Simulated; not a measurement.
**HfPt (CsCl type): how the settings move a single-point run**

How sensitive is a single-point run of HfPt (CsCl type) to its settings? A reference run comes first, then one run with altered input.

Program: an electronic-structure code. Level of theory: reference: DFT PBE, scalar-relativistic, plane waves, PAW. These are calculated values, not measurements.

1 further run of the same task is left out (it didn't finish).

## 1. The system as given

The structure is cubic, space group Pm-3m (No. 221). The conventional cell has a = 3.333 Å, b = 3.333 Å, c = 3.333 Å, α = 90.00°, β = 90.00°, γ = 90.00°. Around Hf (site symmetry m-3m) lie 8 Pt at 2.89 Å. Pt (site symmetry m-3m) has 8 Hf at 2.89 Å as nearest neighbours.

Coordinates:

```cif
data_structure
_symmetry_space_group_name_H-M 'Pm-3m'
_symmetry_Int_Tables_number 221
_cell_length_a 3.3331
_cell_length_b 3.3331
_cell_length_c 3.3331
_cell_angle_alpha 90.000
_cell_angle_beta 90.000
_cell_angle_gamma 90.000
_cell_volume 37.03
loop_
_atom_site_label
_atom_site_type_symbol
_atom_site_symmetry_multiplicity
_atom_site_Wyckoff_symbol
_atom_site_fract_x
_atom_site_fract_y
_atom_site_fract_z
_atom_site_occupancy
Hf1 Hf 1 a 0.00000 0.00000 0.00000 1
Pt1 Pt 1 b 0.50000 0.50000 0.50000 1
```

## 2. Reference

input.yaml

```yaml
crystal:
  lattice:
    - [3.333129861, 0.0, 0.0]
    - [0.0, 3.333129861, 0.0]
    - [0.0, 0.0, 3.333129861]
  atoms:
    - { symbol: Hf, position: [0.0, 0.0, 0.0] }
    - { symbol: Pt, position: [0.5, 0.5, 0.5] }
basis:
  ecutwfc: 420
  ecutrho_ratio: 4
kpoints:
  mp_grid: { grid: [10, 10, 10] }
hamiltonian:
  xc: pbe
scf:
  occupations: { method: gaussian, width: 0.05 }
output:
  forces: true
  stress: true
  eigenvalues: true
```

Started as:

```bash
$ dft run input.yaml --threads 2 --pin off --max-ram 2662MiB --backend cpu --events-out ev --progress --plain --runs-dir out
```

Excerpt of the output:

```text
[...]
Basis set: ecut = 420 eV, 739 PW (Γ), exchange–correlation on 48×48×48 points (8 copies of the dense FFT grid, shifted against one another)
[...]
k-points: 56 of 1000
[...]
SCF iter   1: F=—  HF=-28246.280014 eV  |F-HF|=—  |Δ(HF+E_count)|=         —  Δρ=2.78e-3  dr2=2.17e-3  ethr=1.77e-3  ⟨swp⟩=5.6  Hψ=5442  notcnv=0
preconditioner: auto → Resta (q_TF=auto, 2.808 Å⁻¹)  ε∞=6.5  [insulator: Δε(μ)=0.086 eV  Ē_g=15.205 eV  σ=0.050 eV  W_gap=0.53  n_scr=18 (ndim 8)  ℏωp=35.6 eV  f_vac=0.000  D(μ)=1.32/eV (n_scr^D=6)  ε∞_Penn≈6.5]
SCF iter   2: F=—  HF=-28246.280670 eV  |F-HF|=—  |Δ(HF+E_count)|=   6.56e-4  Δρ=1.55e-3  dr2=6.50e-4  ethr=4.92e-6  ⟨swp⟩=2.6  Hψ=3022  notcnv=0
[...]
SCF iter   5: F=—  HF=-28246.280621 eV  |F-HF|=—  |Δ(HF+E_count)|=   1.56e-5  Δρ=5.72e-5  dr2=4.98e-7  ethr=2.16e-8  ⟨swp⟩=2.1  Hψ=2550  notcnv=0
SCF iter   6: F=-28246.280621 eV  HF=-28246.280621 eV  |F-HF|=5.02e-9  |Δ(HF+E_count)|=   6.02e-8  Δρ=6.46e-6  dr2=1.51e-8  ethr=2.27e-10  ⟨swp⟩=6.5  Hψ=6642  notcnv=0
[...]
SCF converged after 6 iterations
Free energy (F): -28246.280621 eV
[...]
E sigma→0 (E₀):  -28246.279778 eV
[...]
Fermi energy:    22.041920 eV
[...]
  P = ⅓ Tr σ = 0.0613 GPa (0.613 kbar)
[...]
```

It took 1.1 s on 2 threads of Arm Neoverse V2, shared host; peak memory 0.35 GiB.

## 3. Variant: n_extra_bands 2

Changes to input.yaml since step 2:

```diff
@@ -17,2 +17,3 @@
   occupations: { method: gaussian, width: 0.05 }
+  n_extra_bands: 2
 output:
@@ -20,2 +21,5 @@
   stress: true
-  eigenvalues: true
+  write_density: true
+  write_potential: true
+  elf: true
+  volumetric_format: npy
```

Started as:

```bash
$ dft run input.yaml --threads 2 --pin off --max-ram 2662MiB --backend cpu --events-out ev --progress --plain --runs-dir out
```

Output:

```text
Warning: RAYON_NUM_THREADS=2 ignored (pool sized by the plan → 2); use --threads N
scf.n_extra_bands = 2 over 22 filled bands (N_el = 44.0): the run solves 24 bands
Engine: dft, aarch64-unknown-linux-gnu
Pseudopotentials: kind: paw
Pseudopotential: Hf, paw, valence charge 26, recommended cutoff 420 eV (normal), Hf.paw
Pseudopotential: Pt, paw, valence charge 18, recommended cutoff 420 eV (normal), Pt.paw
Functional definition: PBE
  parameter kappa = 0.804
  parameter beta = 0.06672455060314922
  exchange = pbe_x(kappa = kappa, mu = beta*pi^2/3)
  correlation = pbe_c(beta = beta)
Crystal: 2 atoms, lattice volume = 37.030 Å³
Basis set: ecut = 420 eV, 739 PW (Γ), exchange–correlation on 48×48×48 points (8 copies of the dense FFT grid, shifted against one another)
Bands: 24, of which v1, the nominal top of the filled ones, is band 22 counted from 1 (21 counted from 0)
Symmetry: 48 space group operations
Space group: Pm-3m (ITA 221), of the structure as read, at distance tolerance 3.3e-5 Å
k-points: 56 of 1000
Non-local potential: Hf, projectors of the file, l = 0: 3, l = 1: 2, l = 2: 2, l = 3: 3
Non-local potential: Pt, projectors of the file, l = 0: 3, l = 1: 2, l = 2: 2, l = 3: 1
PAW form: soft (Blöchl's): semilocal exchange-correlation on the pseudo side does not see the compensation charge
PAW one-centre angular grid: Hf, 590 points (default); XC on 64 Gauss nodes
PAW one-centre angular grid: Pt, 590 points (default); XC on 64 Gauss nodes
Initial density: superposition of atomic densities (neutral atoms: chi_scale 0, normalization atom), corrected by the library's trained network
Initial wavefunctions: pseudopotential atomic-orbital guess
Functional: x = pbe(κ = 0.804, μ = 0.2195149727645171), c = pbe(β = 0.06672455060314922)
SCF iter   1: F=—  HF=-28246.279959 eV  |F-HF|=—  |Δ(HF+E_count)|=         —  Δρ=2.79e-3  dr2=2.21e-3  ethr=1.77e-3  ⟨swp⟩=4.6  Hψ=4697  notcnv=0
preconditioner: auto → Resta (q_TF=auto, 2.808 Å⁻¹)  ε∞=8.2  [insulator: Δε(μ)=0.086 eV  Ē_g=13.300 eV  σ=0.050 eV  W_gap=0.53  n_scr=18 (ndim 8)  ℏωp=35.6 eV  f_vac=0.000  D(μ)=1.32/eV (n_scr^D=6)  ε∞_Penn≈8.2]
SCF iter   2: F=—  HF=-28246.280668 eV  |F-HF|=—  |Δ(HF+E_count)|=   7.09e-4  Δρ=1.53e-3  dr2=6.39e-4  ethr=5.02e-6  ⟨swp⟩=2.8  Hψ=3149  notcnv=0
SCF iter   3: F=—  HF=-28246.280641 eV  |F-HF|=—  |Δ(HF+E_count)|=   2.67e-5  Δρ=5.39e-4  dr2=1.21e-4  ethr=1.45e-6  ⟨swp⟩=2.0  Hψ=2119  notcnv=0
SCF iter   4: F=—  HF=-28246.280602 eV  |F-HF|=—  |Δ(HF+E_count)|=   3.99e-5  Δρ=1.78e-4  dr2=1.06e-5  ethr=2.75e-7  ⟨swp⟩=2.0  Hψ=2522  notcnv=0
SCF iter   5: F=—  HF=-28246.280622 eV  |F-HF|=—  |Δ(HF+E_count)|=   2.08e-5  Δρ=7.58e-5  dr2=1.73e-6  ethr=2.40e-8  ⟨swp⟩=2.0  Hψ=2139  notcnv=0
SCF iter   6: F=—  HF=-28246.280621 eV  |F-HF|=—  |Δ(HF+E_count)|=   1.05e-6  Δρ=2.51e-5  dr2=1.75e-7  ethr=3.94e-9  ⟨swp⟩=2.0  Hψ=2510  notcnv=0
SCF iter   7: F=-28246.280621 eV  HF=-28246.280621 eV  |F-HF|=3.66e-9  |Δ(HF+E_count)|=   3.24e-8  Δρ=5.65e-6  dr2=8.40e-9  ethr=2.27e-10  ⟨swp⟩=8.0  Hψ=9495  notcnv=0
SCF 1 converged in 7 iterations: F = -28246.280621 eV  dr2 = 8.40e-9
  Residual-converged pass: ⟨swp⟩=1.0  Hψ=1569  notcnv=0  max |occ|·‖R‖ = 7.1e-9 eV (tolerance 1.0e-8 eV)  dr2=8.40e-9  dr2_onsite=3.01e-8  max |Δocc| = 5.0e-10
SCF converged after 7 iterations
Free energy (F): -28246.280621 eV
Harris-Foulkes:  -28246.280621 eV  (|F-HF|=3.66e-9)
Internal energy: -28246.278936 eV  (E = F + TS)
E sigma→0 (E₀):  -28246.279778 eV
Entropy (-TS):   -0.001686 eV (-0.843 meV/atom)
Fermi energy:    22.041932 eV
--- Per-component energies (eV) ---
  E_band       = -89.827708
  E_kinetic    = 1060.323593
  E_local      = -6465.045265  (includes V_loc(G=0)·N_el)
  E_nonlocal   = -1045.703079
  E_hartree    = 2898.196037
  E_xc         = -562.563615
  E_vxc        = -569.921933  (∫ρ·V_xc dr)
  E_paw        = -16381.319895  (= ΣΔE_a)
  E_vpaw       = 1134.121184  (= ΣTr[D̂ρ^β])
  E_aug_tail   = 0.000196  (compensation charges beyond the density's cutoff)
  E_ewald      = -7750.166907
  E_smearing   = -0.001686  (= −TS)
  E_closure    = 0.000000  (closes the sum)
  Σ components = -28246.280621   (vs F -28246.280621, Δ=0.00e0)
--- Forces (eV/Å), atoms counted from 1 ---
  atom   1  Hf    -0.00000000     0.00000000     0.00000000
  atom   2  Pt     0.00000000     0.00000000     0.00000000
  max |Σ_I F_I| component: 9.68e-29 eV/Å
--- Stress (GPa, compression-positive) ---
        0.061546       0.000000       0.000000
        0.000000       0.061546       0.000000
        0.000000       0.000000       0.061546
  P = ⅓ Tr σ = 0.0615 GPa (0.615 kbar)
--- Band table (eV; the first three rows and the last of 56) ---
  k-point 0: bands = ["-76.8209", "-40.6558", "-31.0262", "-31.0262", "-31.0262", "-9.1805", "-9.1805", "-9.1805", "9.4009", "9.4009", "9.4009", "9.4058", "9.4058", "9.4058", "9.4212", "12.9161", "16.3616", "16.3616", "18.7594", "18.7594", "18.7594", "23.0588", "23.0588", "26.5102"]
  k-point 1: bands = ["-76.8209", "-40.6549", "-31.0287", "-31.0259", "-31.0259", "-9.2081", "-9.1791", "-9.1791", "9.3992", "9.4016", "9.4016", "9.4027", "9.4064", "9.4064", "9.4200", "13.1163", "16.4427", "16.4870", "18.7343", "18.7343", "18.8016", "22.8736", "23.1016", "25.7099"]
  k-point 2: bands = ["-76.8207", "-40.6525", "-31.0353", "-31.0252", "-31.0252", "-9.2799", "-9.1755", "-9.1755", "9.3948", "9.3949", "9.4016", "9.4016", "9.4099", "9.4099", "9.4168", "13.6952", "16.6739", "16.8135", "18.6733", "18.6733", "18.9162", "22.3809", "23.0316", "24.5547"]
  k-point 55: bands = ["-76.8191", "-40.6253", "-31.0499", "-31.0499", "-31.0499", "-9.3996", "-9.3996", "-9.3996", "9.3936", "9.3936", "9.3936", "9.3970", "9.4206", "9.4206", "9.4206", "17.5754", "17.5754", "17.5754", "19.6057", "19.6057", "19.6057", "20.1615", "20.1615", "24.1298"]
```

It took 1.6 s on 2 threads of Arm Neoverse V2, shared host; peak memory 0.35 GiB.

Same state: the changed band count leaves the energy within 0.5 meV/atom.

## 4. All runs together

```
               run     ending  energy change  pressure (GPa)  gap (eV)  force (eV/Å)  cycles   time
         reference  converged              0             0.1      0.00          0.00       6  1.1 s
1: n_extra_bands 2  converged   0.0 meV/atom             0.1      0.00          0.00       7  1.6 s
```

Times don't compare one to one where runs were asked for different outputs or read a saved state (see the inputs); cycles may leave out searches for a lower state.

Residual by cycle in the longest SCF loop of each run; runs are numbered as in the table. The quantity is the density residual dr2, in eV.

```
cycle  reference    run 1
    1    0.00217  0.00221
    2     6.5e-4   6.4e-4
    3     7.1e-5   1.2e-4
    4     9.5e-6   1.1e-5
    5     5.0e-7   1.7e-6
    6     1.5e-8   1.7e-7
    7          -   8.4e-9
```

What this shows: The changed band count doesn't alter the result here (within 0.5 meV/atom).
